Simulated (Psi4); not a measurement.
# C2H5ClNSi− (SMILES C#CN.[SiH2-]Cl): a first try and a second

Aim: the interaction energy of C2H5ClNSi− at SAPT(DFT)/jun-cc-pVDZ (density fitting, density fitting for correlation, fragments set, sapt dft functional pbe0, sapt dft grac shift a 0.1, sapt dft grac shift b 0.1).

The results are computed with Psi4 1.11.

1 further run of the same task is left out (set aside as unsound or not needed). Runs told in other sessions of the task aren't counted.

## 1. The system as given

C2H5ClNSi−: 10 atoms, total charge -1, spin state singlet. SMILES: `C#CN.[SiH2-]Cl`.

Bond lengths: C1–C2 1.202 Å, C2–N3 1.344 Å, Si7–Cl8 2.290 Å, C1–H4 1.063 Å, N3–H5 1.009 Å, N3–H6 1.009 Å, Si7–H9 1.492 Å, Si7–H10 1.493 Å. Angles: C1–C2–N3 177.2°, C2–C1–H4 179.7°, C2–N3–H5 115.0°, C2–N3–H6 115.0°, Cl8–Si7–H9 95.2°, Cl8–Si7–H10 94.9°, H5–N3–H6 112.2°, H9–Si7–H10 98.8°.

## 2. The input as first written

File input.inp:

```
memory 1600 mb

molecule {
  0 1
  C     -1.175720    -0.467020    -0.699300
  C     -0.190120    -0.142320    -0.093000
  N      0.916580     0.157980     0.607300
  H     -2.047420    -0.749720    -1.237100
  H      1.721180     0.401180     0.049300
  H      0.775480     0.799880     1.372800
  --
  -1 1
  Si     0.565490     2.836300    -1.979690
  Cl     0.546920     2.642670    -4.261230
  H      1.678450     3.829060    -1.937270
  H      1.360490     1.593560    -1.752770
  symmetry c1
  no_reorient
  no_com
}

set globals {
  basis jun-cc-pVDZ
  scf_type df
  freeze_core true
  sapt_dft_functional pbe0
  sapt_dft_grac_shift_a 0.1
  sapt_dft_grac_shift_b 0.1
  max_scf_iter 100
}

energy("sapt(dft)")
```

Launch:

```sh
$ psi4 -i input.inp -o input.out -n 1
```

input.out:

```text
Psi4 1.11 release

Error: option MAX_SCF_ITER is not contained in the list of available options.

Did you mean?

RuntimeError:
Fatal Error: MAX_SCF_ITER is not a valid option.

Printing out the relevant lines from the Psithon --> Python processed input file:
    core.set_global_option("SCF_TYPE", "df")
    core.set_global_option("FREEZE_CORE", "true")
    core.set_global_option("SAPT_DFT_FUNCTIONAL", "pbe0")
    core.set_global_option("SAPT_DFT_GRAC_SHIFT_A", 0.1)
    core.set_global_option("SAPT_DFT_GRAC_SHIFT_B", 0.1)
--> core.set_global_option("MAX_SCF_ITER", 100)
    energy("sapt(dft)")

!----------------------------------------------------------------------------------!
!                                                                                  !
! Fatal Error: MAX_SCF_ITER is not a valid option.                                 !
!                                                                                  !
!----------------------------------------------------------------------------------!

    Psi4 run time: 0:00:00.05
```

Run time: 1.4 s. Hardware: 1 thread of Intel Xeon at 2.60GHz (Ice Lake), shared host; peak memory 0.13 GiB.

## 3. What went wrong

The program refused the input.

The telling line is `Fatal Error: MAX_SCF_ITER is not a valid option.`. What is wrong: the input text is malformed or holds a word that the program doesn't know.

## 4. Second attempt

File job.in:

```
memory 1600 MB

molecule {
  0 1
  C     -1.175720    -0.467020    -0.699300
  C     -0.190120    -0.142320    -0.093000
  N      0.916580     0.157980     0.607300
  H     -2.047420    -0.749720    -1.237100
  H      1.721180     0.401180     0.049300
  H      0.775480     0.799880     1.372800
  --
  -1 1
  Si     0.565490     2.836300    -1.979690
  Cl     0.546920     2.642670    -4.261230
  H      1.678450     3.829060    -1.937270
  H      1.360490     1.593560    -1.752770
  symmetry c1
  no_reorient
  no_com
}

set basis jun-cc-pVDZ
set scf_type df
set freeze_core true
set sapt_dft_functional pbe0
set sapt_dft_grac_shift_a 0.1
set sapt_dft_grac_shift_b 0.1

e_tot, wfn = energy("sapt(dft)", return_wfn=True)
```

Launch:

```sh
$ psi4 job.in job.out -n 1
```

job.out, cut to the lines that bear on the results:

```text
[...]
Warning! The default value of SAPT_DFT_EXCH_DISP_SCALE_SCHEME has changed from DISP to FIXED. Please be careful comparing results with earlier versions.
[...]
  Running in c1 symmetry.
[...]
  Nuclear repulsion =  218.581079856684227
[...]
  Multiplicity = 1
[...]
  Nalpha       = 28
  Nbeta        = 28
[...]
    Number of basis functions: 123
[...]
   @DF-RHF iter   1:  -881.36971804780660   -1.28783e+00   3.57951e-03 ADIIS/DIIS
[...]
    Electrostatics                   -5.17919388 [mEh]     -3.24999323 [kcal/mol]    -13.59797167 [kJ/mol]
[...]
    Exchange                         11.53208168 [mEh]      7.23649051 [kcal/mol]     30.27747628 [kJ/mol]
[...]
   @DF-RKS iter  11:  -750.67676023199749    9.53321e-09   1.14861e-09 DIIS
[...]
  @DF-RKS Final Energy:  -750.67676023199749
   => Energetics <=
    Nuclear Repulsion Energy =             71.4971156025369936
    One-Electron Energy =               -1187.7947394511056700
    Two-Electron Energy =                 403.2381471413606278
    DFT Exchange-Correlation Energy =     -37.6172835247893715
    Empirical Dispersion Energy =           0.0000000000000000
    VV10 Nonlocal Energy =                  0.0000000000000000
    Total Energy =                       -750.6767602319974912
[...]
 Multipole Moments:
 ------------------------------------------------------------------------------------
     Multipole            Electronic (a.u.)      Nuclear  (a.u.)        Total (a.u.)
 ------------------------------------------------------------------------------------
 L = 1.  Multiply by 2.5417464519 to convert [e a0] to [Debye]
 Dipole X            :        -39.1147674           38.2734547           -0.8413127
 Dipole Y            :       -175.4293536          170.1815728           -5.2477809
 Dipole Z            :        201.5857896         -196.2416520            5.3441376
 Magnitude           :                                                    7.5370298
[...]
    Exchange                         11.78947715 [mEh]      7.39800860 [kcal/mol]     30.95326800 [kJ/mol]
[...]
    Induction                        -3.04076359 [mEh]     -1.90810796 [kcal/mol]     -7.98352370 [kJ/mol]
[...]
    Dispersion                       -4.30939494 [mEh]     -2.70418615 [kcal/mol]    -11.31431486 [kJ/mol]
[...]
    Total SAPT(DFT)                  -0.55443278 [mEh]     -0.34791182 [kcal/mol]     -1.45566307 [kJ/mol]
[...]
```

Wall time 86 s (1 thread of Intel Xeon at 2.60GHz (Ice Lake), shared host); peak memory 1.1 GiB.

## 5. Summary of results

At SAPT(DFT)/jun-cc-pVDZ (density fitting, density fitting for correlation, fragments set, sapt dft functional pbe0, sapt dft grac shift a 0.1, sapt dft grac shift b 0.1):

| quantity | value |
| --- | --- |
| interaction energy | -1.46 kJ/mol |
